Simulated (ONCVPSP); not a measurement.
**C: generating and testing an ONCV potential**

Aim: build the potential from the settings below, then test how well it stands in for the atom: other configurations, scattering, ghost states and the plane-wave cutoff that it needs.

The numbers are computed with ONCVPSP 4.0.1.1 (patched build) (PBE, scalar-relativistic, spin-unpolarised reference atom).

### 1 The design

Typed settings, in words:

```json
{
  "element": "carbon (C, Z = 6)",
  "type": "optimised norm-conserving Vanderbilt (ONCV)",
  "frozen core": "none",
  "valence charge": "6",
  "reference configuration": "1s2 2s1 (charge +3)",
  "partial waves": "1s+2s: rc 0.60 bohr, ncon 5, nbas 10, qcut 22.6 1/bohr, 3 projectors, debl 3.4 Ha; p scattering state at 0.06 Ha: rc 0.60 bohr, ncon 4, nbas 8, qcut 13.7 1/bohr, local",
  "local potential": "the p channel",
  "core correction": "not asked for"
}
```

### 2 The generation run

Contents of C.dat:

```
# ATOM AND REFERENCE CONFIGURATION
# atsym  z   nc   nv     iexc    psfile
  C 6.00    0    2        4      upf
#
#   n    l    f
    1    0    2.00
    2    0    1.00
#
# PSEUDOPOTENTIAL AND OPTIMIZATION
# lmax
    1
#
#   l,   rc,      ep,       ncon, nbas, qcut
    0    0.60    0.00    5   10   22.60
    1    0.60    0.06    4    8   13.70
#
# LOCAL POTENTIAL
# lloc, lpopt,  rc(5),   dvloc0
    1    5    0.60    0.00
#
# VANDERBILT-KLEINMAN-BYLANDER PROJECTORs
# l, nproj, debl
    0    3    3.40
    1    0    3.90
#
# MODEL CORE CHARGE
# icmod, fcfact, rcfact
    0    0.00    0.00
#
# LOG DERIVATIVE ANALYSIS
# epsh1, epsh2, depsh
  -12.00    5.00    0.04
#
# OUTPUT GRID
# rlmax, drl
    6.00    0.01
#
# TEST CONFIGURATIONS
# ncnf
    4
# nvcnf
#   n    l    f
    3
    1    0    2.00
    2    0    2.00
    2    1    2.00
#
    3
    1    0    2.00
    2    0    2.00
    2    1    1.00
#
    2
    1    0    2.00
    2    0    2.00
#
    3
    1    0    2.00
    2    0    1.00
    2    1    3.00
#
```

Started as:

```console
$ oncvpsp.x < C.dat > C.out
```

What the program wrote to C.out (without the consistency checks and plot data):

```text
ONCVPSP  (Optimized Norm-Conservinng Vanderbilt PSeudopotential)
scalar-relativistic version 4.0.1.1, modified

#   n    l    f        energy (Ha)
    1    0    2.00    -1.2196497E+01
    2    0    1.00    -2.0618537E+00

Reference configufation results
  iterations    24
  all-electron total energy (Ha)   -3.47068548D+01

Begin loop to  construct optimized pseudo wave functions
and semi-local pseudopoentials for all angular momenta

   Wellstate for l =  0  n =  4
     eigenvalue =   1.3381
     asymptotic potential =   1.8381
     half-point radius =  1.7653

Calculating optimized projector #   1

 for l=   0

    Fraction of norm inside rc  0.959899
    Optimizing pswf for qcut=  22.57 a_B^-1,  ecut= 254.75 Ha
    Residual kinetic energy error=  4.78D-06 Ha

    Energy error per electron        Cutoff
         Ha          eV             Ha
         0.01000     0.27211      160.29
         0.00100     0.02721      194.69
         0.00010     0.00272      223.11
         0.00001     0.00027      245.13

Calculating optimized projector #   2

 for l=   0

    Fraction of norm inside rc  0.059888
    Optimizing pswf for qcut=  22.57 a_B^-1,  ecut= 254.75 Ha
    Residual kinetic energy error=  3.19D-06 Ha

    Energy error per electron        Cutoff
         Ha          eV             Ha
         0.01000     0.27211      132.01
         0.00100     0.02721      178.24
         0.00010     0.00272      213.60
         0.00001     0.00027      241.24

Calculating optimized projector #   3

 for l=   0

    Fraction of norm inside rc  0.009775
    Optimizing pswf for qcut=  22.57 a_B^-1,  ecut= 254.75 Ha
    Residual kinetic energy error=  8.08D-07 Ha

    Energy error per electron        Cutoff
         Ha          eV             Ha
         0.01000     0.27211       90.12
         0.00100     0.02721      145.31
         0.00010     0.00272      190.49
         0.00001     0.00027      225.73

   Wellstate for l =  1  n =  4
     eigenvalue =   0.0600
     asymptotic potential =   0.5600
     half-point radius =  3.7513

Calculating optimized projector #   1

 for l=   1

    Fraction of norm inside rc  0.019886
    Optimizing pswf for qcut=  13.68 a_B^-1,  ecut=  93.60 Ha
    Residual kinetic energy error=  5.60D-05 Ha

    Energy error per electron        Cutoff
         Ha          eV             Ha
         0.01000     0.27211       28.21
         0.00100     0.02721       56.79
         0.00010     0.00272       85.29
         0.00001     0.00027      313.29

Construct Vanderbilt / Kleinmman-Bylander projectors

B matrix Hermiticity error, ll=   0
   1   2    1.3673E-03
   1   3    6.9759E-04
   2   3   -7.0580E-05

  Orthonormal projector coefficients -3.1603E+01 -1.1213E+01 -1.1396E+00

Pseudoatom total energy  -34.304583

Diagnostic tests using Vanderbilt-Kleinman-Bylander pseudopotentials
  1 or more projectors used as specified by nproj input data

   l    rcore       rmatch      e in        delta e   norm test  slope test

   0   0.6031116   0.6214234 -12.1964972  -0.0000278   1.0002599   1.0002098
   0   0.6031116   0.6214234  -2.0618537   0.0000302   1.0000632   1.0000713
   0   0.6031116   0.6214234   1.3381463   0.0001165   1.0003947   1.0003947

   1   0.6031116   0.6214234   0.0600000   0.0000515   1.0000028   1.0000028

 Testing for bound ghosts
   n   l    E NL Schr. Eq   E Basis Diag.   E Cutoff

   1   0      -12.196525      -12.196470   1538.17
   2   0       -2.061824       -1.427418   1538.17

 Testing for highly-localized positive-energy ghosts
       l    <radius>/rc     E Basis Diag.   E Cutoff

Test configuration 0

   n   l     f        eae           eps        diff
   1   0  2.0000  -12.19649715  -12.19652499   -2.78D-05
   2   0  1.0000   -2.06185373   -2.06182356    3.02D-05

    Total energies and differences
      AE_ref= -3.47068548D+01  AE_tst= -3.47068548D+01  dif=  0.00D+00
      PS_ref= -3.43045833D+01  PS_tst= -3.43045833D+01  dif= -3.55D-14
      PSP excitation error=  3.55D-14

Test configuration 1

   n   l     f        eae           eps        diff
   1   0  2.0000  -10.04653975  -10.04977859   -3.24D-03
   2   0  2.0000   -0.50533470   -0.50559899   -2.64D-04
   2   1  2.0000   -0.19423794   -0.19403373    2.04D-04

    Total energies and differences
      AE_ref= -3.47068548D+01  AE_tst= -3.77648101D+01  dif= -3.06D+00
      PS_ref= -3.43045833D+01  PS_tst= -3.73619201D+01  dif= -3.06D+00
      PSP excitation error= -6.18D-04

Test configuration 2

   n   l     f        eae           eps        diff
   1   0  2.0000  -10.59828850  -10.60267277   -4.38D-03
   2   0  2.0000   -0.94660504   -0.94677953   -1.74D-04
   2   1  1.0000   -0.62491307   -0.62450062    4.12D-04

    Total energies and differences
      AE_ref= -3.47068548D+01  AE_tst= -3.73656641D+01  dif= -2.66D+00
      PS_ref= -3.43045833D+01  PS_tst= -3.69630791D+01  dif= -2.66D+00
      PSP excitation error= -3.13D-04

Test configuration 3

   n   l     f        eae           eps        diff
   1   0  2.0000  -11.33875003  -11.34480655   -6.06D-03
   2   0  2.0000   -1.48389780   -1.48409973   -2.02D-04

    Total energies and differences
      AE_ref= -3.47068548D+01  AE_tst= -3.64779494D+01  dif= -1.77D+00
      PS_ref= -3.43045833D+01  PS_tst= -3.60758045D+01  dif= -1.77D+00
      PSP excitation error=  1.27D-04

Test configuration 4

   n   l     f        eae           eps        diff
   1   0  2.0000  -10.08204617  -10.08037905    1.67D-03
   2   0  1.0000   -0.52188039   -0.52207452   -1.94D-04
   2   1  3.0000   -0.20992004   -0.20979791    1.22D-04

    Total energies and differences
      AE_ref= -3.47068548D+01  AE_tst= -3.74532557D+01  dif= -2.75D+00
      PS_ref= -3.43045833D+01  PS_tst= -3.70499700D+01  dif= -2.75D+00
      PSP excitation error= -1.01D-03
```

It took 6.1 s on 1 thread of Neoverse-N1, shared host.

All-electron and pseudo partial waves u(r) = r·R(r), from the program's wave files:

| r (bohr) | 1s AE | 1s PS |
| --- | --- | --- |
| 0.030 | 0.6970 | 0.4402 |
| 0.060 | 1.1643 | 0.8499 |
| 0.090 | 1.4615 | 1.2029 |
| 0.120 | 1.6337 | 1.4802 |
| 0.150 | 1.7151 | 1.6721 |
| 0.180 | 1.7312 | 1.7783 |
| 0.210 | 1.7013 | 1.8066 |
| 0.240 | 1.6397 | 1.7703 |
| 0.270 | 1.5571 | 1.6858 |
| 0.300 | 1.4620 | 1.5719 |
| 0.330 | 1.3604 | 1.4436 |
| 0.360 | 1.2565 | 1.3125 |
| 0.390 | 1.1534 | 1.1868 |
| 0.420 | 1.0533 | 1.0703 |
| 0.450 | 0.9576 | 0.9647 |
| 0.480 | 0.8675 | 0.8697 |
| 0.510 | 0.7832 | 0.7835 |
| 0.540 | 0.7050 | 0.7049 |
| 0.570 | 0.6329 | 0.6327 |
| 0.600 | 0.5668 | 0.5667 |
| 0.630 | 0.5067 | 0.5065 |
| 0.660 | 0.4520 | 0.4519 |
| 0.690 | 0.4025 | 0.4024 |
| 0.720 | 0.3579 | 0.3578 |
| 0.750 | 0.3179 | 0.3178 |
| 0.780 | 0.2820 | 0.2820 |

### 3 The configuration tests of the same run

Energies count from the reference configuration 1s2 2s1; the error is all-electron less pseudo.

| valence configuration | charge | ΔE all-electron (eV) | error AE − PS (meV) |
| --- | --- | --- | --- |
| 1s2 2s2 2p2 | 0 | -83.211 | -17 |
| 1s2 2s2 2p1 | +1 | -72.350 | -8.5 |
| 1s2 2s2 | +2 | -48.194 | +3.5 |
| 1s2 2s1 2p3 | 0 | -74.733 | -27 |

### 4 Logarithmic derivatives

Taken from the files of the generation run. The phase is arctan(r·R′/R) of the radial function R, unwrapped, with energies in Ha. A pole is an energy at which the radial function vanishes at the test radius. The pseudo phase is shifted by a multiple of π to meet the all-electron one at the reference energy. Levels narrower than the energy grid can be missing from the poles. The last column is the largest difference on the grid between −0.5 and +0.5 Ha.

```tsv
channel	radius (bohr)	reference (Ha)	poles AE	poles PS	window around the reference with phases within 0.05 rad (Ha)	largest difference near zero (rad)
s	0.61	-2.06	-10.90	-10.90	the whole range	0.000
p	0.61	0.06	none	none	the whole range	0.000
```

Phases (rad) along the scan:

| E (Ha) | s AE | s PS | p AE | p PS |
| --- | --- | --- | --- | --- |
| -11.96 | 1.794 | 1.794 | 0.989 | 0.991 |
| -11.08 | 1.600 | 1.600 | 0.949 | 0.952 |
| -10.20 | 1.477 | 1.477 | 0.902 | 0.905 |
| -9.32 | 1.387 | 1.387 | 0.847 | 0.850 |
| -8.44 | 1.315 | 1.315 | 0.781 | 0.784 |
| -7.56 | 1.251 | 1.251 | 0.701 | 0.704 |
| -6.68 | 1.190 | 1.190 | 0.603 | 0.607 |
| -5.80 | 1.129 | 1.129 | 0.484 | 0.487 |
| -4.92 | 1.064 | 1.064 | 0.338 | 0.342 |
| -4.04 | 0.992 | 0.992 | 0.166 | 0.169 |
| -3.16 | 0.909 | 0.909 | -0.029 | -0.028 |
| -2.28 | 0.813 | 0.813 | -0.237 | -0.236 |
| -1.40 | 0.698 | 0.698 | -0.440 | -0.440 |
| -0.52 | 0.559 | 0.559 | -0.625 | -0.625 |
| 0.36 | 0.393 | 0.393 | -0.783 | -0.783 |
| 1.24 | 0.201 | 0.201 | -0.915 | -0.915 |
| 2.12 | -0.010 | -0.010 | -1.024 | -1.023 |
| 3.00 | -0.225 | -0.224 | -1.113 | -1.111 |
| 3.88 | -0.425 | -0.425 | -1.187 | -1.185 |
| 4.76 | -0.602 | -0.601 | -1.249 | -1.247 |

### 5 Plane-wave cutoff and ghosts

From the same output: the cutoffs (Ha) at which the residual kinetic energy of the hardest occupied pseudo-wave falls to 1 and 0.1 mHa per electron are 195 Ha and 223 Ha.

The program's own ghost test: no bound ghost flagged; no localised positive-energy state flagged.

Cutoff (Ha) at which the first wave of each channel reaches a given error (Ha per electron):

| error | s | p |
| --- | --- | --- |
| 1.0e-02 | 160.3 | 28.2 |
| 3.2e-03 | 178.8 | 42.2 |
| 1.0e-03 | 194.7 | 56.8 |
| 3.2e-04 | 209.4 | 71.1 |
| 1.0e-04 | 223.1 | 85.3 |
| 3.2e-05 | 233.5 | 107.9 |
| 1.0e-05 | 245.1 | 313.3 |

### 6 Results

| quantity | value |
| --- | --- |
| cutoffs for 1 and 0.1 mHa per electron, occupied waves | 195 Ha and 223 Ha |
| bound ghosts | none found |
| GHOST(+) flags | none at low energy |
| largest test error (AE − PS) | -27 meV, for 1s2 2s1 2p3 |
| largest phase difference near zero energy, channels read | 0.000 rad |

The worst unpolarised test, 1s2 2s1 2p3, is off by 27 meV on 74.7 eV; by total energies transferability rates as fair. By its cutoff, 195 Ha for the looser tolerance, it is very hard. No bound ghost shows below the valence levels. Near zero energy the phases of the channels with partial waves agree within 0.001 rad. All of this concerns the isolated atom, not yet a solid.
